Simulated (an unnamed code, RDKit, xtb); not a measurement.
# C4H7BF2Se: ranking a sample of isomers, part 2 of 2

A sample of isomers of C4H7BF2Se is drawn. Aim: find which of them has the lowest free energy at 298.15 K, then its properties. The sample is small against all isomers, and the most stable one of this formula need not be in it.

xtb, the unnamed code and PySCF; isolated molecules. Earlier steps stand in the parts before.

### 9 Last filter: a higher level

Single points at CCSD(T)/def2-SVP + MP2/def2-TZVPP - MP2/def2-SVP on the refined geometries decide the order.

c970d, CCSD(T)/def2-SVP:

input.yaml reads:

```yaml
basis:
  gaussian: {orbitals: def2-SVP}
crystal:
  periodic: [false, false, false]
  atoms:
    - {symbol: C, position_ang: [-0.886007, -1.222149, 0.874039]}
    - {symbol: C, position_ang: [0.424395, -1.648492, 0.199247]}
    - {symbol: C, position_ang: [0.822677, -0.605429, -0.852766]}
    - {symbol: C, position_ang: [-0.377117, -0.341538, -1.764980]}
    - {symbol: B, position_ang: [-0.839604, -0.033473, 1.882744]}
    - {symbol: F, position_ang: [-1.829510, 0.185152, 2.740295]}
    - {symbol: F, position_ang: [0.190818, 0.805729, 1.946777]}
    - {symbol: Se, position_ang: [-1.991896, -0.373073, -0.602349]}
    - {symbol: H, position_ang: [-1.465978, -2.074518, 1.253853]}
    - {symbol: H, position_ang: [0.282712, -2.628320, -0.287336]}
    - {symbol: H, position_ang: [1.223747, -1.773564, 0.949875]}
    - {symbol: H, position_ang: [1.687380, -0.949774, -1.445217]}
    - {symbol: H, position_ang: [1.121706, 0.328379, -0.352229]}
    - {symbol: H, position_ang: [-0.501244, -1.128660, -2.522780]}
    - {symbol: H, position_ang: [-0.325281, 0.632926, -2.269581]}
total_charge: 0
correlation: {method: ccsd_t, frozen_orbitals: {F: 1, B: 1, Se: 9, C: 1, H: 0}}
```

Command:

```
$ dft run input.yaml --threads 4 --pin off --max-ram 7830MiB --events-out events.jsonl --progress --plain --runs-dir runs
```

Output (excerpt; [...] marks lines left out):

```text
Warning: RAYON_NUM_THREADS=4 ignored (pool sized by the plan → 4); use --threads N
Functional definition: HF
  name "HF"
[...]
1655 factors; integrals over basis functions are off by at most 1.5e-3 eV
[...]
mean field -75606.90268312 eV, -2778.5024254053 hartree, gradient 8.0e-6 eV, S^2 0.000000; 0 other end points of the search recorded, 0 dependent functions left out
16 core orbitals not correlated: weight in the atoms' cores, before any rotation towards them, 1.000 or more for the frozen orbitals, at most 0.000 for the correlated occupied ones
reference -75606.90268312 eV, -2778.5024254053 hartree; 28, 28 occupied and 121, 121 virtual orbitals, 1655 factors
second order -33.73975172 eV of doubles, -0.00000000 eV of singles
cycle   1  -34.12176792 eV  change   -3.8e-1 eV  update   1.3e-1
[...]
cycle   9  -35.08333174 eV  change   -1.3e-5 eV  update   2.1e-5
perturbative correction -1.01034146 eV, -0.0371293636 hartree
Total energy: -75642.99635631 eV, -2779.8288434299 hartree
```

It took 81 s on 4 threads of Arm Neoverse V2, shared host; peak memory 2 GiB.

### 10 c970d at MP2/def2-TZVPP

Edit input.yaml of step 9 so:

```diff
@@ -1,3 +1,4 @@
 basis:
-  gaussian: {orbitals: def2-SVP}
+  gaussian:
+    orbitals: def2-TZVPP
 crystal:
@@ -20,3 +21,4 @@
     - {symbol: H, position_ang: [-0.325281, 0.632926, -2.269581]}
-total_charge: 0
-correlation: {method: ccsd_t, frozen_orbitals: {F: 1, B: 1, Se: 9, C: 1, H: 0}}
+correlation:
+  method: mp2
+  frozen_orbitals: {F: 1, B: 1, Se: 9, C: 1, H: 0}
```

Command:

```
$ dft run input.yaml --threads 4 --pin off --max-ram 7830MiB --events-out events.jsonl --progress --plain --runs-dir runs
```

Output:

```text
Warning: RAYON_NUM_THREADS=4 ignored (pool sized by the plan → 4); use --threads N
[... 2 set-up lines as earlier in the session ...]
  exchange = exact_x
  correlation = 0
2242 factors; integrals over basis functions are off by at most 1.3e-3 eV
mean field evaluation 1: about -75622.0846 eV, gradient 4.5e1 eV
mean field evaluation 2: about -75622.4308 eV, gradient 4.5e1 eV
mean field evaluation 4: about -75627.0947 eV, gradient 4.9e0 eV
mean field evaluation 8: about -75627.1814 eV, gradient 3.2e-1 eV
mean field -75627.18182405 eV, -2779.2476700890 hartree, gradient 2.1e-6 eV, S^2 0.000000; 0 other end points of the search recorded, 0 dependent functions left out
16 core orbitals not correlated: weight in the atoms' cores, before any rotation towards them, 1.000 or more for the frozen orbitals, at most 0.000 for the correlated occupied ones
reference -75627.18182405 eV, -2779.2476700890 hartree; 28, 28 occupied and 319, 319 virtual orbitals, 2242 factors
second order -41.94180664 eV of doubles, -0.00000000 eV of singles
Total energy: -75669.12363069 eV, -2780.7890030538 hartree
```

Wall time 13 s (4 threads of Arm Neoverse V2, shared host); peak memory 1.6 GiB.

### 11 c868a at CCSD(T)/def2-SVP

input.yaml reads:

```yaml
crystal:
  periodic: [false, false, false]
  atoms:
    - {symbol: C, position_ang: [-0.381009, -1.081524, 0.794760]}
    - {symbol: C, position_ang: [0.367034, 0.243907, 1.035386]}
    - {symbol: C, position_ang: [1.686304, 0.208290, 0.259549]}
    - {symbol: C, position_ang: [-0.458346, -1.291568, -0.733773]}
    - {symbol: B, position_ang: [-1.831151, -1.121201, 1.399204]}
    - {symbol: F, position_ang: [-2.642528, -0.075730, 1.319141]}
    - {symbol: F, position_ang: [-2.327103, -2.202117, 1.983187]}
    - {symbol: Se, position_ang: [1.282310, -0.666327, -1.478332]}
    - {symbol: H, position_ang: [0.209661, -1.909596, 1.223479]}
    - {symbol: H, position_ang: [-0.252634, 1.084566, 0.681608]}
    - {symbol: H, position_ang: [0.556532, 0.411255, 2.110019]}
    - {symbol: H, position_ang: [2.090613, 1.212285, 0.069359]}
    - {symbol: H, position_ang: [2.450045, -0.387434, 0.780387]}
    - {symbol: H, position_ang: [-1.258068, -0.690722, -1.192371]}
    - {symbol: H, position_ang: [-0.606278, -2.345489, -1.007167]}
basis:
  gaussian:
    orbitals: def2-SVP
correlation:
  method: ccsd_t
  frozen_orbitals: {F: 1, B: 1, Se: 9, C: 1, H: 0}
```

Command:

```
$ dft run input.yaml --threads 4 --pin off --max-ram 7830MiB --events-out events.jsonl --progress --plain --runs-dir runs
```

Output (excerpt; [...] marks lines left out):

```text
Warning: RAYON_NUM_THREADS=4 ignored (pool sized by the plan → 4); use --threads N
[... 2 set-up lines as earlier in the session ...]
[...]
1655 factors; integrals over basis functions are off by at most 1.3e-3 eV
[...]
mean field -75606.79238532 eV, -2778.4983720359 hartree, gradient 5.9e-6 eV, S^2 0.000000; 0 other end points of the search recorded, 0 dependent functions left out
16 core orbitals not correlated: weight in the atoms' cores, before any rotation towards them, 1.000 or more for the frozen orbitals, at most 0.000 for the correlated occupied ones
reference -75606.79238532 eV, -2778.4983720359 hartree; 28, 28 occupied and 121, 121 virtual orbitals, 1655 factors
second order -33.71398394 eV of doubles, -0.00000000 eV of singles
cycle   1  -34.10226497 eV  change   -3.9e-1 eV  update   1.3e-1
[...]
cycle   9  -35.06206099 eV  change   -8.3e-6 eV  update   1.9e-5
perturbative correction -1.00197790 eV, -0.0368220088 hartree
Total energy: -75642.85642421 eV, -2779.8237010200 hartree
```

Run time: 81 s. Hardware: 4 threads of Arm Neoverse V2, shared host; peak memory 2 GiB.

For c844b the log finds that unrestricted Hartree-Fock orbitals lie lower, a sign to watch the closed-shell reference there.

### 12 The ranking

Energies in kcal/mol from c970d; G adds the thermal terms to the CCSD(T)/def2-SVP + MP2/def2-TZVPP - MP2/def2-SVP energy. The columns left of the relaxed level are at the tight-binding geometries.

| label | SMILES | spin | GFN2-xTB | HF/STO-3G | r2SCAN-D4/def2-SVP | B3LYP/def2-SVP | HF/def2-SVP | MP2/def2-SVP | CCSD(T)/def2-SVP + MP2/def2-TZVPP - MP2/def2-SVP | G | share at equilibrium | T1 |
| --- | --- | --- | --- | --- | --- | --- | --- | --- | --- | --- | --- | --- |
| c970d | FB(F)[C@@H]1CCC[Se]1 | singlet | 0.0 | 0.0 | 0.0 | 0.0 | 0.0 | 0.0 | 0.0 | 0.0 | 98.4 % | 0.011 |
| c868a | FB(F)[C@@H]1CC[Se]C1 | singlet | 1.5 | -0.1 | 4.0 | 3.3 | 2.5 | 3.1 | 2.9 | 2.4 | 1.6 % | 0.011 |
| c844b | C/C=C(\C[SeH])B(F)F | singlet | 19.8 | 45.5 | 17.2 | 12.2 | 10.2 | 17.1 | 16.4 | 10.8 | < 0.1 % | 0.011 |

Lowest found: c970d, `FB(F)[C@@H]1CCC[Se]1`, a singlet. Bond lengths: C1–C2 1.534 Å, C2–C3 1.534 Å, C3–C4 1.530 Å, C1–B5 1.560 Å, B5–F6 1.328 Å, B5–F7 1.330 Å, C1–Se8 2.031 Å, C4–Se8 1.990 Å, C1–H9 1.099 Å, C2–H10 1.103 Å, C2–H11 1.104 Å, C3–H12 1.103 Å, C3–H13 1.101 Å, C4–H14 1.100 Å, C4–H15 1.099 Å. Some angles: C1–C2–C3 109.5°, C2–C1–B5 118.1°, C2–C1–Se8 105.2°, B5–C1–Se8 99.7°, C2–C3–C4 108.8°, C3–C4–Se8 106.6°, C1–B5–F6 121.4°, C1–B5–F7 122.3°, F6–B5–F7 116.3°, C1–Se8–C4 89.4°.

```xyz
15

C    -0.8860   -1.2221    0.8740
C     0.4244   -1.6485    0.1992
C     0.8227   -0.6054   -0.8528
C    -0.3771   -0.3415   -1.7650
B    -0.8396   -0.0335    1.8827
F    -1.8295    0.1852    2.7403
F     0.1908    0.8057    1.9468
Se   -1.9919   -0.3731   -0.6023
H    -1.4660   -2.0745    1.2539
H     0.2827   -2.6283   -0.2873
H     1.2237   -1.7736    0.9499
H     1.6874   -0.9498   -1.4452
H     1.1217    0.3284   -0.3522
H    -0.5012   -1.1287   -2.5228
H    -0.3253    0.6329   -2.2696
```

### 13 Summary of results

What follows sums up all 2 parts.

| quantity | value |
| --- | --- |
| lowest structure found | FB(F)[C@@H]1CCC[Se]1, singlet |
| next finalist | FB(F)[C@@H]1CC[Se]C1, singlet, 2.4 kcal/mol higher in G |
| share at equilibrium, among the finalists | 98.4 % |
| funnel | 35 starts, 30 minima at GFN2-xTB, 18 screening runs, 5 relaxed, 3 ranked |

**Reading.** The lowest structure found is `FB(F)[C@@H]1CCC[Se]1`. The margin, 2.4 kcal/mol, is modest. GFN2-xTB, HF/STO-3G, r2SCAN-D4/def2-SVP, B3LYP/def2-SVP, HF/def2-SVP and MP2/def2-SVP already put its bonding pattern lowest among the structures in one piece. 8 minima inside the window were never screened. The search is not exhaustive (a finite list of starts, one conformer a finalist), so a lower isomer can't be ruled out. Only 11 drawn patterns were tried, so whole families of isomers are missing, and the result ranks this sample alone. The lowest isomer need not be the one that is made and kept in a bottle, which depends on barriers.
